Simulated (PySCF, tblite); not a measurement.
# C₅H₃BCl₂O₂: geometry, infrared bands and NMR shifts

Aim: predict the infrared bands and NMR shifts of C₅H₃BCl₂O₂ (`O=c1cccc(B(Cl)Cl)o1`).

Computed with tblite 0.8.0 and PySCF 2.14.0, with density-fitted response routines of our own, on a single molecule in the gas phase. Atoms are numbered from 0 throughout.

### 1 The starting structure

13 atoms, charge 0, multiplicity 1; geometry from: force field or distance geometry start.

Bonds of the start (Å): O0–C1 1.26, C1–C2 1.38, C2–C3 1.40, C3–C4 1.39, C4–C5 1.40, C5–B6 1.58, B6–Cl7 1.85, B6–Cl8 1.85, C5–O9 1.33, O9–C1 1.33, C2–H10 1.10, C3–H11 1.07, C4–H12 1.08.

### 2 Optimising the geometry with GFN2-xTB

Job settings and geometry (Å):

```
{"job": {"kind": "relax", "xc": "GFN2-xTB", "basis": "xTB"}, "charge": 0, "multiplicity": 1}
O     -1.983400    -2.253400     0.197500
C     -1.305000    -1.197600     0.107100
C     -1.916000     0.044100     0.095100
C     -1.133800     1.198100    -0.007500
C      0.252800     1.061400    -0.054700
C      0.811800    -0.222600    -0.035100
B      2.371900    -0.432600    -0.103900
Cl     3.547500     0.994000    -0.218100
Cl     3.066200    -2.149600    -0.056400
O      0.021900    -1.291600     0.059300
H     -3.006700     0.130300     0.140000
H     -1.595500     2.167600    -0.018500
H      0.863900     1.952500    -0.122600
```

Started as:

```console
$ OMP_NUM_THREADS=1 python probes_run.py task.json out
```

The driver reads the jobs from task.json and runs them one after another.

Output:

```text
step      E/eV     max force
  0    -835.93734    4.974
  1    -836.24213    4.827
  2    -836.45169    1.329
  3    -836.53223    0.772
  4    -836.56406    0.664
  5    -836.57395    0.481
  6    -836.58401    0.317
  7    -836.58775    0.231
  8    -836.58967    0.091
  9    -836.59052    0.101
 10    -836.59141    0.093
 11    -836.59202    0.066
 12    -836.59234    0.046
 13    -836.59254    0.049
 14    -836.59272    0.046
 15    -836.59285    0.028
 16    -836.59291    0.015
 17    -836.59294    0.013
 18    -836.59295    0.012
 19    -836.59297    0.016
 20    -836.59299    0.016
 21    -836.59301    0.014
 22    -836.59303    0.014
 23    -836.59305    0.015
 24    -836.59307    0.022
 25    -836.59310    0.021
 26    -836.59313    0.014
 27    -836.59314    0.009
```

Relaxation path:

| step | energy from step 0 (eV) | largest force (eV/Å) |
| --- | --- | --- |
| 0 | 0.0000 | 4.9736 |
| 1 | -0.3048 | 4.8266 |
| 2 | -0.5144 | 1.3287 |
| 3 | -0.5949 | 0.7722 |
| 4 | -0.6267 | 0.6642 |
| 5 | -0.6366 | 0.4812 |
| 6 | -0.6467 | 0.3172 |
| 7 | -0.6504 | 0.2313 |
| 8 | -0.6523 | 0.0905 |
| 9 | -0.6532 | 0.1009 |
| 10 | -0.6541 | 0.0933 |
| 11 | -0.6547 | 0.0663 |
| 12 | -0.6550 | 0.0456 |
| 13 | -0.6552 | 0.0493 |
| 14 | -0.6554 | 0.0455 |
| 15 | -0.6555 | 0.0283 |
| 16 | -0.6556 | 0.0149 |
| 17 | -0.6556 | 0.0134 |
| 18 | -0.6556 | 0.0120 |
| 19 | -0.6556 | 0.0156 |
| 20 | -0.6557 | 0.0161 |
| 21 | -0.6557 | 0.0144 |
| 22 | -0.6557 | 0.0136 |
| 23 | -0.6557 | 0.0153 |
| 24 | -0.6557 | 0.0217 |
| 25 | -0.6558 | 0.0213 |
| 26 | -0.6558 | 0.0143 |
| 27 | -0.6558 | 0.0091 |

Close pairs (by a distance rule), those that changed most:

| bond | before (Å) | after (Å) | change (Å) |
| --- | --- | --- | --- |
| B6–Cl8 | 1.853 | 1.704 | -0.149 |
| B6–Cl7 | 1.852 | 1.716 | -0.137 |
| C1–C2 | 1.384 | 1.453 | +0.069 |
| O0–C1 | 1.258 | 1.202 | -0.056 |
| C1–O9 | 1.331 | 1.379 | +0.048 |
| C2–C3 | 1.398 | 1.351 | -0.047 |
| C4–C5 | 1.401 | 1.365 | -0.036 |
| C3–C4 | 1.394 | 1.420 | +0.026 |

The end geometry stands in the next job.

### 3 Infrared spectrum with GFN2-xTB

Job settings and geometry (Å):

```
{"job": {"kind": "ir", "xc": "GFN2-xTB", "basis": "xTB"}, "charge": 0, "multiplicity": 1}
O     -1.916204    -2.278666     0.191873
C     -1.317940    -1.238660     0.117202
C     -1.913786     0.086553     0.087856
C     -1.145455     1.194961     0.002758
C      0.266818     1.063418    -0.060532
C      0.829535    -0.179720    -0.033614
B      2.378616    -0.446111    -0.098430
Cl     3.451727     0.887769    -0.209405
Cl     2.981507    -2.039164    -0.058563
O      0.058784    -1.284508     0.052383
H     -2.990262     0.120452     0.138321
H     -1.585372     2.181057    -0.018490
H      0.897643     1.933106    -0.129084
```

Output:

```text
mode    cm-1     km/mol
  1      31.0      4.11
  2      95.7      2.35
  3     101.1      0.07
  4     151.2      2.29
  5     198.9      2.49
  6     277.4      2.90
  7     316.9      9.08
  8     364.2      1.60
  9     412.2      3.96
 10     463.3      2.18
 11     526.4      3.13
 12     585.1      6.55
 13     607.6     12.54
 14     688.1      6.44
 15     777.8     22.01
 16     797.8     44.97
 17     812.1     77.20
 18     878.3      3.43
 19     900.5    138.85
 20     933.1      0.22
 21     979.6     35.94
 22    1044.4      6.12
 23    1099.0     14.55
 24    1154.8    237.67
 25    1165.2      5.69
 26    1284.0     25.92
 27    1358.0      4.38
 28    1497.7     18.60
 29    1609.9     15.76
 30    1758.6    686.24
 31    3082.9     16.50
 32    3116.4      2.60
 33    3128.0      5.61
```

Which atoms move in the most intense modes:

| cm⁻¹ | km/mol | atoms |
| --- | --- | --- |
| 778 | 22.0 | B6 49 % |
| 798 | 45.0 | H12 32 %, H10 18 %, C1 17 %, H11 15 % |
| 812 | 77.2 | B6 68 %, C3 10 % |
| 900 | 138.8 | O9 41 %, C2 22 %, B6 15 % |
| 980 | 35.9 | O9 35 %, C4 28 %, B6 17 % |
| 1155 | 237.7 | C5 34 %, H12 14 %, C1 12 %, B6 11 % |
| 1284 | 25.9 | H12 30 %, C5 30 %, H11 11 % |
| 1759 | 686.2 | C1 62 %, O0 36 % |

### 4 Shielding tensors: PBE0/pcSseg-1

The job, as its differences from that of step 3:

```diff
@@ -1,2 +1,2 @@
-{"job": {"kind": "ir", "xc": "GFN2-xTB", "basis": "xTB"}, "charge": 0, "multiplicity": 1}
+{"job": {"kind": "nmr", "xc": "PBE0", "basis": "pcSseg-1"}, "charge": 0, "multiplicity": 1}
 O     -1.916204    -2.278666     0.191873
```

With the program's defaults for keys left out, this is: GIAO PBE0/pcSseg-1 NMR shielding, non-relativistic, gas phase.

Output:

```text
coarse grid: 13800 points
cycle   1  E = -1287.0767989404  dE =  2.039e+00  |g| = 9.043e-01  |ddm| = 3.674e+00
cycle   2  E = -1284.6818718646  dE =  2.395e+00  |g| = 2.634e+00  |ddm| = 2.654e+00
cycle   3  E = -1287.0935397210  dE = -2.412e+00  |g| = 7.515e-01  |ddm| = 2.606e+00
cycle   4  E = -1287.2265999978  dE = -1.331e-01  |g| = 2.352e-01  |ddm| = 5.752e-01
cycle   5  E = -1287.2358100573  dE = -9.210e-03  |g| = 1.495e-01  |ddm| = 2.717e-01
cycle   6  E = -1287.2406245735  dE = -4.815e-03  |g| = 4.797e-02  |ddm| = 1.440e-01
cycle   7  E = -1287.2411220637  dE = -4.975e-04  |g| = 1.867e-02  |ddm| = 6.070e-02
cycle   8  E = -1287.2412054245  dE = -8.336e-05  |g| = 6.366e-03  |ddm| = 2.106e-02
cycle   9  E = -1287.2412147289  dE = -9.304e-06  |g| = 1.779e-03  |ddm| = 6.069e-03
final grid: 129272 points
cycle  10  E = -1287.3159161236  dE = -2.882e-05  |g| = 1.334e-02  |ddm| = 3.411e-02
cycle  11  E = -1287.3158523096  dE =  6.381e-05  |g| = 2.219e-02  |ddm| = 2.616e-02
cycle  12  E = -1287.3159472886  dE = -9.498e-05  |g| = 2.290e-03  |ddm| = 1.918e-02
cycle  13  E = -1287.3159482562  dE = -9.676e-07  |g| = 8.500e-04  |ddm| = 2.661e-03
cycle  14  E = -1287.3159483829  dE = -1.267e-07  |g| = 1.620e-04  |ddm| = 6.187e-04
cycle  15  E = -1287.3159483868  dE = -3.879e-09  |g| = 8.519e-05  |ddm| = 1.885e-04
cycle  16  E = -1287.3159483884  dE = -1.641e-09  |g| = 1.860e-05  |ddm| = 8.051e-05
cycle  17  E = -1287.3159483885  dE = -7.549e-11  |g| = 6.508e-06  |ddm| = 2.131e-05
converged SCF energy = -1287.3159483885

GIAO shielding tensors (ppm)
atom      isotropic    diamagn.    paramagn.     s11        s22        s33       span
  0 O     -100.845     397.746    -498.592   -366.202   -209.806    273.472    639.674
  1 C       24.059     244.081    -220.022    -79.638     72.497     79.319    158.958
  2 C       55.596     256.899    -201.303    -46.923     63.910    149.801    196.724
  3 C       40.280     253.000    -212.720    -81.410     34.179    168.072    249.482
  4 C       60.523     257.133    -196.610    -51.172     57.003    175.740    226.912
  5 C       15.200     251.967    -236.767    -79.114     15.429    109.284    188.398
  6 B       50.949     190.877    -139.928     24.035     41.763     87.049     63.014
  7 Cl     723.917    1146.505    -422.588    438.814    781.145    951.792    512.978
  8 Cl     689.045    1146.400    -457.355    393.387    690.508    983.239    589.852
  9 O       26.063     401.987    -375.924   -187.851      2.210    263.829    451.680
 10 H       25.018      29.742      -4.725     22.371     24.147     28.535      6.164
 11 H       24.210      30.069      -5.859     22.060     23.405     27.164      5.103
 12 H       24.419      32.189      -7.770     21.207     22.243     29.807      8.600
```

Run time: 38 s. Hardware: 1 thread of Arm Neoverse V1, shared host; peak memory 0.93 GiB.

The references, computed at this level on geometries of the same kind, shield at (ppm): ¹H TMS 31.72, ¹³C TMS 186.9, ¹⁷O H2O 336.1, ¹¹B BF3·OEt2 100.1, ³⁵Cl HCl 950. Their shielding less the atom's gives the shift. The references are single molecules in the gas phase, so shifts against H2O, NH3, PH3, H3PO4 or CFCl3 are not on the usual liquid scales and can be off by tens of ppm. Atoms listed in one row are averaged.

| atoms | environment | σ (ppm) | δ (ppm) | δ scaled to CDCl3 |
| --- | --- | --- | --- | --- |
| C5 | substituted aromatic carbon next to the ring oxygen | 15.2 | 171.7 | 165.7 |
| C1 | ring carbonyl carbon | 24.1 | 162.9 | 157.0 |
| C3 | aromatic CH | 40.3 | 146.6 | 141.2 |
| C2 | aromatic CH | 55.6 | 131.3 | 126.3 |
| C4 | aromatic CH | 60.5 | 126.4 | 121.5 |
| H11 | hydrogen on an aromatic CH | 24.21 | 7.51 | 7.18 |
| H12 | hydrogen on an aromatic CH | 24.42 | 7.30 | 6.99 |
| H10 | hydrogen on an aromatic CH | 25.02 | 6.70 | 6.42 |
| O0 | carbonyl oxygen | -100.8 | 436.9 | – |
| O9 | aromatic ring oxygen | 26.1 | 310.0 | – |
| B6 | boron bonded to C, 2 Cl | 50.9 | 49.1 | – |
| Cl7, Cl8 | chlorine bonded to B | 706 | 243 | – |

The scaled column applies a straight-line fit of computed shieldings to shifts measured in CDCl3, with any fitted terms for Cl, Br or S neighbours (root-mean-square error 0.16 ppm for H, 1.9 ppm for C).

Charges from the same density, by scheme (e):

| atoms | Mulliken | IAO | Hirshfeld | ESP fit |
| --- | --- | --- | --- | --- |
| O0 | -0.38 | -0.44 | -0.27 | -0.57 |
| C1 | 0.54 | 0.49 | 0.19 | 1.02 |
| C2 | -0.24 | -0.20 | -0.04 | -0.70 |
| C3 | 0.03 | -0.11 | -0.02 | 0.30 |
| C4 | -0.17 | -0.17 | -0.06 | -0.70 |
| C5 | 0.09 | 0.08 | 0.01 | 0.74 |
| B6 | 0.50 | 0.11 | 0.15 | -0.02 |
| Cl7, Cl8 | -0.15 | -0.01 | -0.03 | -0.05 |
| O9 | -0.43 | -0.26 | -0.07 | -0.59 |

Mayer bond orders: O0–C1 1.97, C1–C2 1.12, C2–C3 1.62, C3–C4 1.20, C4–C5 1.59, C5–B6 0.98, B6–Cl7 1.14, B6–Cl8 1.21, C5–O9 1.00, O9–C1 0.96.

Ring of atoms C1, C2, C3, C4, C5, O9: NICS(0) -0.3, NICS(1) -4.0, NICS(1)zz -6.2 ppm (means of both faces).

### 5 Outcome

```
                                                                quantity                                  value
                               strongest single infrared mode (GFN2-xTB)                  1759 cm⁻¹, 686 km/mol
                                            zero-point energy (GFN2-xTB)                          46.0 kcal/mol
                                  ¹³C shifts against TMS (PBE0/pcSseg-1)  171.7, 162.9, 146.6, 131.3, 126.4 ppm
                                   ¹H shifts against TMS (PBE0/pcSseg-1)                   7.51, 7.30, 6.70 ppm
                                  ¹⁷O shifts against H2O (PBE0/pcSseg-1)                       436.9, 310.0 ppm
                             ¹¹B shifts against BF3·OEt2 (PBE0/pcSseg-1)                               49.1 ppm
³⁵Cl shifts against HCl (PBE0/pcSseg-1, means over atoms taken as alike)                                243 ppm
```

In words: Relaxing lowered the energy by 0.656 eV in 27 steps; the close pair that moved most is B6–Cl8, from 1.853 to 1.704 Å. No mode is imaginary among the 33: a minimum at this level. The strongest single mode, at 1759 cm⁻¹, moves mainly C1 and O0. GFN2-xTB is a fitted tight-binding method: band positions and strengths are rough. Its intensities can rank the bands wrongly. At PBE0/pcSseg-1: Shielding is most anisotropic at O0 (span 640 ppm, paramagnetic term -499 ppm).
